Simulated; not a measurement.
# B3O7: one candidate of a structure search

The task: take a trial cell of B3O7 to zero force and stress.

Computed with an electronic-structure code (DFT PBE, scalar-relativistic, plane waves, PAW, unless a step's input says otherwise).

### Step 1. Starting point

It takes space group P-6m2 (No. 187, hexagonal). The conventional cell has a = 4.127 Å, b = 4.127 Å, c = 6.506 Å, α = 90.00°, β = 90.00°, γ = 120.00°. B (site symmetry 3m) has 4 O at 1.46 to 1.49 Å as nearest neighbours. B (site symmetry -6m2) is surrounded by 6 O at 1.49 Å. O (site symmetry -6m2) is surrounded by 2 B at 1.46 Å. O (site symmetry m) has 2 B at 1.49 Å as nearest neighbours.

Structure file:

```xyz
10
Lattice="4.1270 0.0000 0.0000 -2.0635 3.5741 0.0000 0.0000 0.0000 6.5057" Properties=species:S:1:pos:R:3 pbc="T T T"
B     2.0635    1.1914    4.7164
B     2.0635    1.1914    1.7893
B     0.0000    0.0000    0.0000
O     2.0635    1.1914    3.2529
O     1.0317    0.5957    5.6111
O     3.0952    0.5957    5.6111
O     2.0635    2.3827    5.6111
O     1.0317    0.5957    0.8947
O     3.0952    0.5957    0.8947
O     2.0635    2.3827    0.8947
```

A structure generator made this guess: 4-, 6-connected net, bridging atoms on its edges (P-6m2, No. 187). Lengths come from tabulated atomic sizes and are only a guess.

### Step 2. A first look at the guess

The input, input.yaml:

```yaml
crystal:
  lattice:
    - [4.12699601, 0.0, 0.0]
    - [-2.06349801, 3.57408339, 0.0]
    - [0.0, 0.0, 6.5057239]
  atoms:
    - { symbol: B, position: [0.66666667, 0.33333333, 0.7249647] }
    - { symbol: B, position: [0.66666667, 0.33333333, 0.2750353] }
    - { symbol: B, position: [0.0, 0.0, 0.0] }
    - { symbol: O, position: [0.66666667, 0.33333333, 0.5] }
    - { symbol: O, position: [0.33333333, 0.16666667, 0.86248235] }
    - { symbol: O, position: [0.83333333, 0.16666667, 0.86248235] }
    - { symbol: O, position: [0.83333333, 0.66666667, 0.86248235] }
    - { symbol: O, position: [0.33333333, 0.16666667, 0.13751765] }
    - { symbol: O, position: [0.83333333, 0.16666667, 0.13751765] }
    - { symbol: O, position: [0.83333333, 0.66666667, 0.13751765] }
basis:
  ecutwfc: 420
kpoints:
  mp_grid: { grid: [6, 6, 4] }
hamiltonian:
  xc: pbe
scf:
  occupations: { method: gaussian, width: 0.1 }
  lower_state_search: "off"
output:
  forces: true
  stress: true
  eigenvalues: true
```

Started as:

```
dft run input.yaml --threads 1 --pin off --max-ram 2560MiB --backend cpu --events-out ev --progress --plain --runs-dir out
```

Standard output, cut to the lines that bear on the results:

```text
[...]
SCF converged after 7 iterations
Free energy (F): -4424.873878 eV
[...]
E sigma→0 (E₀):  -4424.863953 eV
Entropy (-TS):   -0.019851 eV (-1.985 meV/atom)
Fermi energy:    4.034625 eV
[...]
--- Forces (eV/Å), atoms counted from 1 ---
  atom   1  B     -0.00000000    -0.00000000     0.61833118
  atom   2  B     -0.00000000    -0.00000000    -0.61833118
  atom   3  B      0.00000000     0.00000000     0.00000000
  atom   4  O      0.00000000     0.00000000     0.00000000
  atom   5  O      1.03595343     0.59810799    -5.08770696
  atom   6  O     -1.03595343     0.59810799    -5.08770696
  atom   7  O      0.00000000    -1.19621598    -5.08770696
  atom   8  O      1.03595343     0.59810799     5.08770696
[...]
--- Stress (GPa, compression-positive) ---
       42.076928       0.000000       0.000000
       -0.000000      42.076928       0.000000
        0.000000       0.000000       3.413355
  P = ⅓ Tr σ = 29.1891 GPa (291.891 kbar)
--- Band table (eV; the first three rows and the last of 21) ---
[...]
```

Run time: 5.2 s. Hardware: 1 thread of Intel Xeon Platinum 8259CL at 2.50GHz (Skylake/Cascade Lake), shared host; peak memory 0.39 GiB.

From the probe: pressure 29.2 GPa, largest force 5.23 eV/Å, gap on this mesh none (metal). A cheap, loose relaxation comes first.

### Step 3. Spin check on a coarse mesh

The input, input.yaml:

```yaml
crystal:
  lattice:
    - [4.12699601, 0.0, 0.0]
    - [-2.06349801, 3.57408339, 0.0]
    - [0.0, 0.0, 6.5057239]
  atoms:
    - { symbol: B, position: [0.66666667, 0.33333333, 0.7249647] }
    - { symbol: B, position: [0.66666667, 0.33333333, 0.2750353] }
    - { symbol: B, position: [0.0, 0.0, 0.0] }
    - { symbol: O, position: [0.66666667, 0.33333333, 0.5], spin: 1.0 }
    - { symbol: O, position: [0.33333333, 0.16666667, 0.86248235], spin: 1.0 }
    - { symbol: O, position: [0.83333333, 0.16666667, 0.86248235], spin: 1.0 }
    - { symbol: O, position: [0.83333333, 0.66666667, 0.86248235], spin: 1.0 }
    - { symbol: O, position: [0.33333333, 0.16666667, 0.13751765], spin: 1.0 }
    - { symbol: O, position: [0.83333333, 0.16666667, 0.13751765], spin: 1.0 }
    - { symbol: O, position: [0.83333333, 0.66666667, 0.13751765], spin: 1.0 }
basis:
  ecutwfc: 420
kpoints:
  mp_grid: { grid: [6, 6, 4] }
hamiltonian:
  xc: pbe
scf:
  occupations: { method: gaussian, width: 0.1 }
  lower_state_search: "off"
output:
  forces: true
  stress: true
  eigenvalues: true
  populations: true
magnetization:
  spin_polarized: true
```

Started as:

```
dft run input.yaml --threads 1 --pin off --max-ram 2560MiB --backend cpu --events-out ev --progress --plain --runs-dir out
```

Standard output, cut to the lines that bear on the results:

```text
[...]
SCF converged after 23 iterations
Magnetization: 0.0000 μB (25.5000 up, 25.5000 down)
Absolute magnetization: 0.0000 μB (∫|ρ↑−ρ↓|, with the PAW one-centre terms)
Spin contamination: 0.0000 ħ² per cell (⟨S²⟩ above its minimum at these occupations)
[...]
Free energy (F): -4424.873878 eV
[...]
E sigma→0 (E₀):  -4424.863953 eV
Entropy (-TS):   -0.019851 eV (-1.985 meV/atom)
Fermi energy:    4.034634 eV
[...]
--- Löwdin populations: 10 sites ---
  site symbol       q [e]    m [muB]
     0      B      2.3811    -0.0000
     1      B      2.3811    -0.0000
     2      B      2.4002     0.0000
     3      O      6.4013     0.0000
     4      O      6.1766     0.0000
     5      O      6.1766     0.0000
     6      O      6.1766     0.0000
     7      O      6.1766     0.0000
     8      O      6.1766     0.0000
     9      O      6.1766     0.0000
  spilling = 0.007384 (of n_electrons = 51.000000)
```

It took 30 s on 1 thread of Intel Xeon Platinum 8259CL at 2.50GHz (Skylake/Cascade Lake), shared host; peak memory 0.43 GiB.

By site:

```csv
atom,Löwdin electrons
B1,2.38
B2,2.38
B3,2.40
O4,6.40
O5,6.18
O6,6.18
O7,6.18
O8,6.18
O9,6.18
O10,6.18
```

The Löwdin counts miss 0.38 of the 51 electrons, which the atomic orbitals do not span, so they are no charges.

The same cell is solved with trial moments on O. The largest site moment that stays is 0.00 μB and the cell's total 0.00 μB. The workflow keeps spin only above 0.25 μB on a site, so the next run goes without spin.

(Continued in part 2 of 3.)
